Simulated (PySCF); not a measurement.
# C4H9NO2: the cost of one run

The runs use PySCF 2.14.0, with density-fitted response routines of our own; the level of theory stands in each step. All values are computed, except where a source is named. Atoms are numbered from 0 throughout.

## (1) The starting structure

16 atoms, charge 0, multiplicity 1; geometry from: GFN2-xTB. The atoms were then displaced at random by about 0.01 Å, so the start is not that level's minimum.

Bonds of the start (Å): C0–C1 1.52, C1–C2 1.52, C1–C3 1.53, C1–N4 1.49, N4–O5 1.21, N4–O6 1.20, C0–H7 1.07, C0–H8 1.09, C0–H9 1.11, C2–H10 1.07, C2–H11 1.11, C2–H12 1.07, C3–H13 1.05, C3–H14 1.12, C3–H15 1.09.

## (2) Geometry optimisation at PBE0-D3(BJ)/def2-SVP

The job: settings as JSON, then the geometry in Å.

```
{"job": {"xc": "PBE0", "basis": "def2-SVP", "d3": "d3bj", "grid": 1, "shake": 0.01, "kind": "geom"}, "charge": 0, "multiplicity": 1}
C     -0.805650    -0.664160    -1.076620
C     -0.035390     0.019770     0.039080
C      1.096310     0.859240    -0.531100
C      0.490780    -0.986260     1.060190
N     -0.970840     0.979890     0.697550
O     -1.210740     0.841720     1.877750
O     -1.420070     1.858570     0.013800
H     -0.161200    -1.282920    -1.666000
H     -1.641430    -1.230520    -0.654860
H     -1.246550     0.115510    -1.731180
H      0.718650     1.631050    -1.172960
H      1.682980     1.337500     0.286650
H      1.764940     0.237570    -1.097930
H      1.117420    -1.689370     0.593260
H     -0.381310    -1.551350     1.489750
H      0.983050    -0.478640     1.883350
```

On the command line:

```bash
$ OMP_NUM_THREADS=1 python probes_run.py task.json out
```

This one command runs all jobs of the session in turn.

**Question.** How long does this first job take on 1 thread of Arm Neoverse V1, shared host, and how much memory does it need?

About 57 s, with a peak of 0.59 GiB.
